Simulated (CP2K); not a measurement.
**C3H8SSi (SMILES C=CSC[SiH3]): levels of theory compared**

Aim: a comparison of 3 runs (PDG, PM6, GFN1-xTB) of C3H8SSi. 

Program for the calculation: CP2K 2026.2.

## 1. Starting point

C3H8SSi has 13 atoms, charge 0, and is taken as a singlet. SMILES: `C=CSC[SiH3]`. Geometry: a rough force-field guess.

Bond lengths: C1–C2 1.283 Å, C2–S3 1.698 Å, S3–C4 1.880 Å, C4–Si5 1.810 Å, C1–H6 1.094 Å, C1–H7 1.114 Å, C2–H8 1.088 Å, C4–H9 1.068 Å, C4–H10 1.117 Å, Si5–H11 1.512 Å, Si5–H12 1.471 Å, Si5–H13 1.540 Å. Some angles: C1–C2–S3 119.3°, C2–S3–C4 104.2°, S3–C4–Si5 111.1°, C1–C2–H8 122.6°, S3–C2–H8 118.1°, C2–C1–H6 126.9°, C2–C1–H7 120.2°, S3–C4–H9 105.0°, S3–C4–H10 103.9°, Si5–C4–H9 114.6°.

## 2. Energy and gradient at PDG (run 1)

molecule.xyz reads:

```xyz
13

C     -2.600900     0.332100     0.879300
C     -1.542000    -0.130900     0.321900
S     -0.145100    -0.364900     1.258400
C      1.155000    -0.913000     0.016300
Si     1.934900     0.513000    -0.781200
H     -2.702800     0.672700     1.914100
H     -3.514800     0.525200     0.271500
H     -1.496700    -0.377700    -0.737100
H      1.824000    -1.532600     0.572200
H      0.588500    -1.556700    -0.699000
H      2.640200     1.357600     0.255500
H      2.958900     0.043300    -1.727300
H      0.921300     1.397400    -1.530000
```

calc.inp reads:

```
&FORCE_EVAL
  METHOD QS
  &DFT
    CHARGE 0
    MULTIPLICITY 1
    &QS
      METHOD PDG
      EPS_DEFAULT 1.0E-10
      &SE
        &COULOMB
          CUTOFF [angstrom] 50
          RC_RANGE [angstrom] 0
        &END COULOMB
        &EXCHANGE
          CUTOFF [angstrom] 50
          RC_RANGE [angstrom] 0
        &END EXCHANGE
      &END SE
    &END QS
    &POISSON
      PERIODIC NONE
      POISSON_SOLVER ANALYTIC
    &END POISSON
    &SCF
      SCF_GUESS ATOMIC
      EPS_SCF 1.0E-06
      MAX_SCF 150
      &DIAGONALIZATION
        ALGORITHM STANDARD
      &END DIAGONALIZATION
      &MIXING
        METHOD DIRECT_P_MIXING
        ALPHA 0.4
      &END MIXING
    &END SCF
    &PRINT
      &MOMENTS
        PERIODIC F
        REFERENCE COM
        MAX_MOMENT 1
      &END MOMENTS
      &MO ON
        ENERGIES T
        OCCUPATION_NUMBERS T
        NDIGITS 6
        &EACH
          QS_SCF 0
        &END EACH
        ADD_LAST NUMERIC
      &END MO
      &HIRSHFELD OFF
      &END HIRSHFELD
    &END PRINT
  &END DFT
  &SUBSYS
    &CELL
      ABC [angstrom] 16.5 13 13.6
      PERIODIC NONE
    &END CELL
    &TOPOLOGY
      COORD_FILE_NAME molecule.xyz
      COORD_FILE_FORMAT XYZ
      &CENTER_COORDINATES
      &END CENTER_COORDINATES
    &END TOPOLOGY
  &END SUBSYS
  &PRINT
    &FORCES ON
    &END FORCES
  &END PRINT
&END FORCE_EVAL
&GLOBAL
  PROJECT_NAME calc
  RUN_TYPE ENERGY_FORCE
  PRINT_LEVEL MEDIUM
&END GLOBAL
```

On the command line:

```console
$ OMP_NUM_THREADS=1 cp2k.psmp -i calc.inp > calc.out 2>&1
```

What it wrote:

```text
CP2K| version string:                                       CP2K version 2026.2
 CP2K| Input file name                                                  calc.inp

[... 165 lines left out ...]
  Step     Update method      Time    Convergence         Total energy    Change
[... 19 lines left out ...]
  *** SCF run converged in    17 steps ***
[... 6 lines left out ...]
  Total energy [eV]:                                         -724.63289582216248
[... 2 lines left out ...]
  Heat of formation [kcal/mol]:                                38.69209613041739
[... 22 lines left out ...]
 SE_DIPOLE| Dipole type                                             non-periodic
 SE_DIPOLE| Moment [a.u.]          -0.17285497       0.12026304       0.43203628
 SE_DIPOLE| Moment [Debye]         -0.43935347       0.30567814       1.09812659
 SE_DIPOLE| Derivative [a.u.]       0.00000000       0.00000000       0.00000000
[... 43 lines left out ...]
 -------------------------------------------------------------------------------
```

Wall time 0.49 s (1 thread of Arm Neoverse N1, shared host); peak memory 0.14 GiB.

## 3. Energy and gradient at PM6 (run 2)

molecule.pdb reads:

```
HETATM    1 C    MOL A   1      -2.601   0.332   0.879  1.00  0.00           C
HETATM    2 C    MOL A   1      -1.542  -0.131   0.322  1.00  0.00           C
HETATM    3 S    MOL A   1      -0.145  -0.365   1.258  1.00  0.00           S
HETATM    4 C    MOL A   1       1.155  -0.913   0.016  1.00  0.00           C
HETATM    5 Si   MOL A   1       1.935   0.513  -0.781  1.00  0.00          SI
HETATM    6 H    MOL A   1      -2.703   0.673   1.914  1.00  0.00           H
HETATM    7 H    MOL A   1      -3.515   0.525   0.272  1.00  0.00           H
HETATM    8 H    MOL A   1      -1.497  -0.378  -0.737  1.00  0.00           H
HETATM    9 H    MOL A   1       1.824  -1.533   0.572  1.00  0.00           H
HETATM   10 H    MOL A   1       0.588  -1.557  -0.699  1.00  0.00           H
HETATM   11 H    MOL A   1       2.640   1.358   0.256  1.00  0.00           H
HETATM   12 H    MOL A   1       2.959   0.043  -1.727  1.00  0.00           H
HETATM   13 H    MOL A   1       0.921   1.397  -1.530  1.00  0.00           H
END
```

mol.inp reads:

```
&FORCE_EVAL
  METHOD QUICKSTEP
  &DFT
    ! Quickstep
    &QS
      METHOD PM6
      EPS_DEFAULT 1.0E-10
      &SE
        &COULOMB
          CUTOFF [angstrom] 50
          RC_RANGE [angstrom] 0
        &END
        &EXCHANGE
          CUTOFF [angstrom] 50
          RC_RANGE [angstrom] 0
        &END
      &END
    &END
    ! cluster boundary conditions
    &POISSON
      PERIODIC NONE
      POISSON_SOLVER ANALYTIC
    &END
    &SCF
      SCF_GUESS ATOMIC
      EPS_SCF 1.0E-07
      MAX_SCF 40
      &OT
        MINIMIZER DIIS
        PRECONDITIONER FULL_ALL
      &END
      &OUTER_SCF
        EPS_SCF 1.0E-07
        MAX_SCF 8
      &END
    &END
    &PRINT
      &MOMENTS
        PERIODIC F
        REFERENCE COM
        MAX_MOMENT 1
      &END
      &MO_CUBES
        NLUMO 1
        NHOMO -1
        WRITE_CUBE F
      &END
      &HIRSHFELD OFF
      &END
    &END
  &END
  &SUBSYS
    &CELL
      ABC 16.5 13 13.6
      PERIODIC NONE
    &END
    &TOPOLOGY
      COORD_FILE_NAME molecule.pdb
      COORD_FILE_FORMAT PDB
      CONN_FILE_FORMAT OFF
      &CENTER_COORDINATES
      &END
    &END
  &END
  &PRINT
    &FORCES ON
    &END
  &END
&END

&GLOBAL
  PROJECT_NAME mol
  RUN_TYPE ENERGY_FORCE
  PRINT_LEVEL MEDIUM
&END
```

On the command line:

```console
$ OMP_NUM_THREADS=1 cp2k.psmp mol.inp > mol.out
```

What it wrote:

```text
CP2K| version string:                                       CP2K version 2026.2
 CP2K| Input file name                                                   mol.inp

[... 176 lines left out ...]
  Step     Update method      Time    Convergence         Total energy    Change
[... 17 lines left out ...]
  Heat of formation [kcal/mol]:                                21.72624443827197
[... 14 lines left out ...]
  Step     Update method      Time    Convergence         Total energy    Change
[... 14 lines left out ...]
  Total energy [eV]:                                         -722.72901557911769
[... 4 lines left out ...]
  outer SCF iter =    2 RMS gradient =   0.79E-07 energy =        -26.5598037714
[... 12 lines left out ...]
 SE_DIPOLE| Dipole type                                             non-periodic
[... 1 line left out ...]
 SE_DIPOLE| Moment [Debye]          0.40384552       0.59880470       1.22170520
[... 2 lines left out ...]
 *** WARNING in qs_scf_post_se.F:140 :: Printing of MO cube files not ***
[... 44 lines left out ...]
 -------------------------------------------------------------------------------
```

Run time: 1.2 s. Hardware: 1 thread of Arm Neoverse N1, shared host; peak memory 0.14 GiB.

## 4. Energy and forces at GFN1-xTB (run 3)

molecule.inp reads:

```
&FORCE_EVAL
  METHOD Quickstep
  &DFT
    CHARGE 0
    MULTIPLICITY 1
    # Quickstep
    &QS
      METHOD XTB
      EPS_DEFAULT 1.0E-10
      &XTB
        GFN_TYPE 1
        CHECK_ATOMIC_CHARGES F
      &END
    &END
    # cluster boundary conditions
    &POISSON
      PERIODIC NONE
      POISSON_SOLVER ANALYTIC
    &END
    # SCF settings
    &SCF
      SCF_GUESS ATOMIC
      EPS_SCF 1.0E-07
      MAX_SCF 150
      ADDED_MOS 4
      &DIAGONALIZATION
        ALGORITHM STANDARD
      &END
      &MIXING
        METHOD BROYDEN_MIXING
        ALPHA 0.4
        NBUFFER 8
      &END
      &SMEAR ON
        METHOD FERMI_DIRAC
        ELECTRONIC_TEMPERATURE [K] 300
      &END
    &END
    # extra output
    &PRINT
      &MOMENTS
        PERIODIC F
        REFERENCE COM
        MAX_MOMENT 1
      &END
      &MO ON
        ENERGIES T
        OCCUPATION_NUMBERS T
        NDIGITS 6
        &EACH
          QS_SCF 0
        &END
        ADD_LAST NUMERIC
      &END
      &HIRSHFELD OFF
      &END
    &END
  &END
  &SUBSYS
    &CELL
      ABC [angstrom] 14.5 11 11.6
      PERIODIC NONE
    &END
    &COORD
      C     -2.600900     0.332100     0.879300
      C     -1.542000    -0.130900     0.321900
      S     -0.145100    -0.364900     1.258400
      C      1.155000    -0.913000     0.016300
      Si     1.934900     0.513000    -0.781200
      H     -2.702800     0.672700     1.914100
      H     -3.514800     0.525200     0.271500
      H     -1.496700    -0.377700    -0.737100
      H      1.824000    -1.532600     0.572200
      H      0.588500    -1.556700    -0.699000
      H      2.640200     1.357600     0.255500
      H      2.958900     0.043300    -1.727300
      H      0.921300     1.397400    -1.530000
    &END
    &TOPOLOGY
      &CENTER_COORDINATES
      &END
    &END
  &END
  &PRINT
    &FORCES ON
    &END
  &END
&END

&GLOBAL
  PROJECT_NAME molecule
  RUN_TYPE ENERGY_FORCE
  PRINT_LEVEL MEDIUM
&END
```

On the command line:

```console
$ OMP_NUM_THREADS=1 cp2k.psmp -i molecule.inp -o molecule.out
```

What it wrote:

```text
CP2K| version string:                                       CP2K version 2026.2
 CP2K| Input file name                                              molecule.inp

[... 50 lines left out ...]
 xTB| tblite SCC mixer min weight:                                     1.000E+00
[... 148 lines left out ...]
  Step     Update method      Time    Convergence         Total energy    Change
[... 58 lines left out ...]
  Repulsive potential energy:                                   0.20466783073920
[... 2 lines left out ...]
  Dispersion energy:                                           -0.00517416486820
[... 4 lines left out ...]
  Total energy:                                               -16.15533010914253
[... 13 lines left out ...]
 TB_DIPOLE| Ref. Point [Bohr]      14.49824816      10.44778087      11.35202459
[... 2 lines left out ...]
 TB_DIPOLE| Derivative [a.u.]       0.00000000       0.00000000       0.00000000
[... 55 lines left out ...]
 -------------------------------------------------------------------------------
```

Run time: 0.71 s. Hardware: 1 thread of Arm Neoverse N1, shared host; peak memory 0.15 GiB.

## 5. The series

```tsv
run	level	SCF convergence threshold	SCF iteration cap	solver	energy (Eh)	dipole moment (D)	HOMO energy (eV)	heat of formation (kcal/mol)	wall time
1	PDG	1e-06	150	DIAG	-26.629770	1.22	-8.02	38.7	0.49 s
2	PM6	1e-07	40	OT	-26.559804	1.42	–	21.0	1.2 s
3	GFN1-xTB	1e-07	150	DIAG	-16.155330	0.98	-10.69	–	0.71 s
```

## 6. Results

| quantity | value |
| --- | --- |
| run 3: total energy | -16.15533 Eh |
| run 3: dipole moment (from atomic charges alone) | 0.98 D |
| run 3: HOMO energy | -10.69 eV |
| run 3: LUMO energy | -6.31 eV |
| run 3: HOMO–LUMO gap | 4.38 eV |
| run 3: dispersion energy | -13.58 kJ/mol |
| run 3: largest force on an atom | 4.232 eV/Å |

In words: The dipole moment runs from 0.98 D (GFN1-xTB) to 1.42 D (PM6). All runs together took 2.4 s, the longest 1.2 s.
